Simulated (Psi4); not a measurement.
**SnNH2F (SMILES [NH2][Sn][F]) at PBE0/def2-SVP (core potential)**

Aim: the vertical singlet–triplet gap of SnNH2F at PBE0/def2-SVP (core potential), from 2 runs. 

The results are computed with Psi4 1.11.

4 further runs of the same task are left out: 4 that didn't finish.

### Step 1. Starting point

SnNH2F: 5 atoms, total charge 0, spin state singlet. SMILES: `[NH2][Sn][F]`. The shape is that of a PBE0-D4/def2-TZVP optimisation. This is one conformer, not always the lowest.

Bond lengths: N1–Sn2 2.003 Å, Sn2–F3 1.951 Å, N1–H4 1.008 Å, N1–H5 1.010 Å. Angles: N1–Sn2–F3 92.0°, Sn2–N1–H4 126.2°, Sn2–N1–H5 121.8°, H4–N1–H5 112.0°.

### Step 2. The energy at PBE0/def2-SVP (core potential)

File calc.in:

```
memory 1.6 GB

molecule molecule1 {
  0 1
  N     -0.302900     0.495500    -0.393300
  Sn     0.338900    -0.053700     1.423200
  F      0.966900    -1.775900     0.754300
  H     -0.746800     1.369300    -0.629100
  H     -0.206200    -0.108900    -1.196600
  units angstrom
  symmetry c1
}

set basis def2-SVP
set puream true
set e_convergence 1e-09
set d_convergence 1e-08
set scf_type pk
set dft_radial_points 99
set dft_spherical_points 590

e_tot, wfn = energy("pbe0", return_wfn=True)
oeprop(wfn, "DIPOLE", "LOWDIN_CHARGES", "MULLIKEN_CHARGES")
```

Run with:

```sh
$ psi4 -i calc.in -o calc.out -n 1
```

calc.out:

```text
[...]
    !!!  WARNING: ECP capability is in beta. Please check occupations closely.  !!!
[...]
  Running in c1 symmetry.
[...]
  Nuclear repulsion =  125.308124882580273
[...]
  Multiplicity = 1
[...]
  Nalpha       = 20
  Nbeta        = 20
[...]
    Number of basis functions: 64
[...]
   @RKS iter   1:  -369.49809981056529   -1.44425e+00   1.43656e-02 ADIIS/DIIS
[...]
   @RKS iter  12:  -369.86750398588777   -1.93268e-12   5.83488e-09 DIIS
[...]
    Orbital Energies [Eh]
    ---------------------
    Doubly Occupied:
       1A    -24.685324     2A    -14.374819     3A     -5.143098
       4A     -3.480452     5A     -3.475555     6A     -3.470591
       7A     -1.112469     8A     -1.046016     9A     -1.042747
      10A     -1.038274    11A     -1.034456    12A     -1.017147
      13A     -0.834951    14A     -0.499542    15A     -0.490573
      16A     -0.387641    17A     -0.362311    18A     -0.355040
      19A     -0.274554    20A     -0.271805
[...]
  @RKS Final Energy:  -369.86750398588777
   => Energetics <=
    Nuclear Repulsion Energy =            125.3081248825802732
    One-Electron Energy =                -842.1893333985741492
    Two-Electron Energy =                 374.4781512751123387
    DFT Exchange-Correlation Energy =     -27.4644467450062386
    Empirical Dispersion Energy =           0.0000000000000000
    VV10 Nonlocal Energy =                  0.0000000000000000
    Total Energy =                       -369.8675039858877653
[...]
 Multipole Moments:
 ------------------------------------------------------------------------------------
     Multipole            Electronic (a.u.)      Nuclear  (a.u.)        Total (a.u.)
 ------------------------------------------------------------------------------------
 L = 1.  Multiply by 2.5417464519 to convert [e a0] to [Debye]
 Dipole X            :          1.0647905           -1.5252481           -0.4604576
 Dipole Y            :          8.9232611           -7.9012868            1.0219743
 Dipole Z            :         23.3187220          -23.3249492           -0.0062272
 Magnitude           :                                                    1.1209333
[...]
  Mulliken Charges: (a.u.)
   Center  Symbol    Alpha    Beta     Spin     Total
       1     N     3.73688  3.73688  0.00000 -0.47376
       2    SN    10.66232 10.66232  0.00000  0.67536
       3     F     4.73786  4.73786  0.00000 -0.47572
       4     H     0.43352  0.43352  0.00000  0.13297
       5     H     0.42943  0.42943  0.00000  0.14115
   Total alpha = 20.00000, Total beta = 20.00000, Total charge = -0.00000
  Lowdin Charges: (a.u.)
   Center  Symbol    Alpha    Beta     Spin     Total
       1     N     3.62671  3.62671  0.00000 -0.25341
[...]
```

Wall time 15 s (1 thread of Intel Xeon Platinum 8259CL at 2.50GHz (Skylake/Cascade Lake), shared host); peak memory 0.68 GiB.

### Step 3. The triplet: energy and forces at UPBE0/def2-SVP (core potential)

File run.py:

```python
import psi4

psi4.set_memory(1600000000)
psi4.set_num_threads(1)
psi4.set_output_file('run.log', False)

mol = psi4.geometry("""
0 3
N
Sn 1 2.003297
F 2 1.951354 1 91.96185
H 1 1.008055 2 126.21503 3 179.9904
H 1 1.009921 4 112.01585 2 179.9901
units angstrom
symmetry c1
no_reorient
no_com
""")

psi4.set_options({
    'basis': 'def2-SVP',
    'reference': 'uks',
    'puream': True,
    'e_convergence': 1e-09,
    'd_convergence': 1e-08,
    'scf_type': 'pk',
    'dft_radial_points': 99,
    'dft_spherical_points': 590,
    'maxiter': 200,
})

E, wfn = psi4.gradient("pbe0", molecule=mol, return_wfn=True)
print('gradient / Eh bohr^-1')
print(E.np.round(6))
print(f'energy = {wfn.energy():.10f} Eh')
for k, v in sorted(psi4.core.scalar_variables().items()):
    print(f'{k:45s} {v:18.10f}')
```

Run with:

```sh
$ python run.py
```

run.log (excerpt; [...] marks lines left out):

```text
[...]
    !!!  WARNING: ECP capability is in beta. Please check occupations closely.  !!!
[...]
  Running in c1 symmetry.
[...]
  Nuclear repulsion =  125.308149242599043
[...]
  Multiplicity = 3
[...]
  Nalpha       = 21
  Nbeta        = 19
[...]
    Number of basis functions: 64
[...]
   @UKS iter   1:  -369.44017603215167   -1.28951e+00   1.28341e-02 DIIS/ADIIS
[...]
   @UKS iter  19:  -369.73764991644498    2.21689e-12   1.65513e-09 DIIS
[...]
   @S^2 Observed:                2.003941908E+00
[...]
  @UKS Final Energy:  -369.73764991644498
   => Energetics <=
    Nuclear Repulsion Energy =            125.3081492425990433
    One-Electron Energy =                -841.3811552022821161
    Two-Electron Energy =                 373.7794742984489744
    DFT Exchange-Correlation Energy =     -27.4441182552108600
    Empirical Dispersion Energy =           0.0000000000000000
    VV10 Nonlocal Energy =                  0.0000000000000000
    Total Energy =                       -369.7376499164449797
[...]
 Multipole Moments:
 ------------------------------------------------------------------------------------
     Multipole            Electronic (a.u.)      Nuclear  (a.u.)        Total (a.u.)
 ------------------------------------------------------------------------------------
 L = 1.  Multiply by 2.5417464519 to convert [e a0] to [Debye]
 Dipole X            :         -0.0000957           -0.0002155           -0.0003112
 Dipole Y            :         16.3029288          -15.1535490            1.1493798
 Dipole Z            :         19.2267909          -19.4725370           -0.2457461
 Magnitude           :                                                    1.1753575
[...]
  -Total Gradient:
     Atom            X                  Y                   Z
    ------   -----------------  -----------------  -----------------
       1        0.000035076930    -0.014444522682     0.020321510859
       2       -0.000012054063     0.007750849267    -0.000702653346
       3        0.000004538177     0.004125896202    -0.009846785446
       4       -0.000008476179    -0.005675540466    -0.002547448627
       5       -0.000019098374     0.008204430479    -0.007343115038
[...]
```

The script printed:

```text
gradient / Eh bohr^-1
[[ 3.5000e-05 -1.4445e-02  2.0322e-02]
 [-1.2000e-05  7.7510e-03 -7.0300e-04]
 [ 5.0000e-06  4.1260e-03 -9.8470e-03]
 [-8.0000e-06 -5.6760e-03 -2.5470e-03]
 [-1.9000e-05  8.2040e-03 -7.3430e-03]]
energy = -369.7376499164 Eh
CURRENT ENERGY                                   -369.7376499164
CURRENT REFERENCE ENERGY                         -369.7376499164
DD SOLVATION ENERGY                                 0.0000000000
DFT FUNCTIONAL TOTAL ENERGY                      -369.7376499164
DFT TOTAL ENERGY                                 -369.7376499164
DFT VV10 ENERGY                                     0.0000000000
DFT XC ENERGY                                     -27.4441182552
GRID ELECTRONS ALPHA                               21.0000032920
GRID ELECTRONS BETA                                19.0000031633
GRID ELECTRONS TOTAL                               40.0000064552
NUCLEAR REPULSION ENERGY                          125.3081492426
ONE-ELECTRON ENERGY                              -841.3811552023
PCM POLARIZATION ENERGY                             0.0000000000
PE ENERGY                                           0.0000000000
SCF ITERATION ENERGY                             -369.7376499164
SCF ITERATIONS                                     19.0000000000
SCF TOTAL ENERGY                                 -369.7376499164
TWO-ELECTRON ENERGY                               373.7794742984
XC GRID RADIAL POINTS                              99.0000000000
XC GRID SPHERICAL POINTS                          590.0000000000
XC GRID TOTAL POINTS                           278204.0000000000
```

It took 28 s on 1 thread of Intel Xeon Platinum 8259CL at 2.50GHz (Skylake/Cascade Lake), shared host; peak memory 0.69 GiB.

### Step 4. Results

Level: PBE0/def2-SVP (core potential).

```
                                        quantity          value
                           singlet: total energy  -369.86750 Eh
                          singlet: dipole moment         2.85 D
                            singlet: HOMO energy       -7.40 eV
                            singlet: LUMO energy       -1.65 eV
                          singlet: HOMO–LUMO gap        5.75 eV
                           triplet: total energy  -369.73765 Eh
                          triplet: dipole moment         2.99 D
     triplet: HOMO energy (highest over α and β)       -4.11 eV
                                   triplet: ⟨S²⟩          2.004
               triplet: largest force on an atom     1.282 eV/Å
vertical energy of the triplet above the singlet       3.534 eV
```

**Reading.** At this shape the triplet lies 3.53 eV (341 kJ/mol) above the singlet.
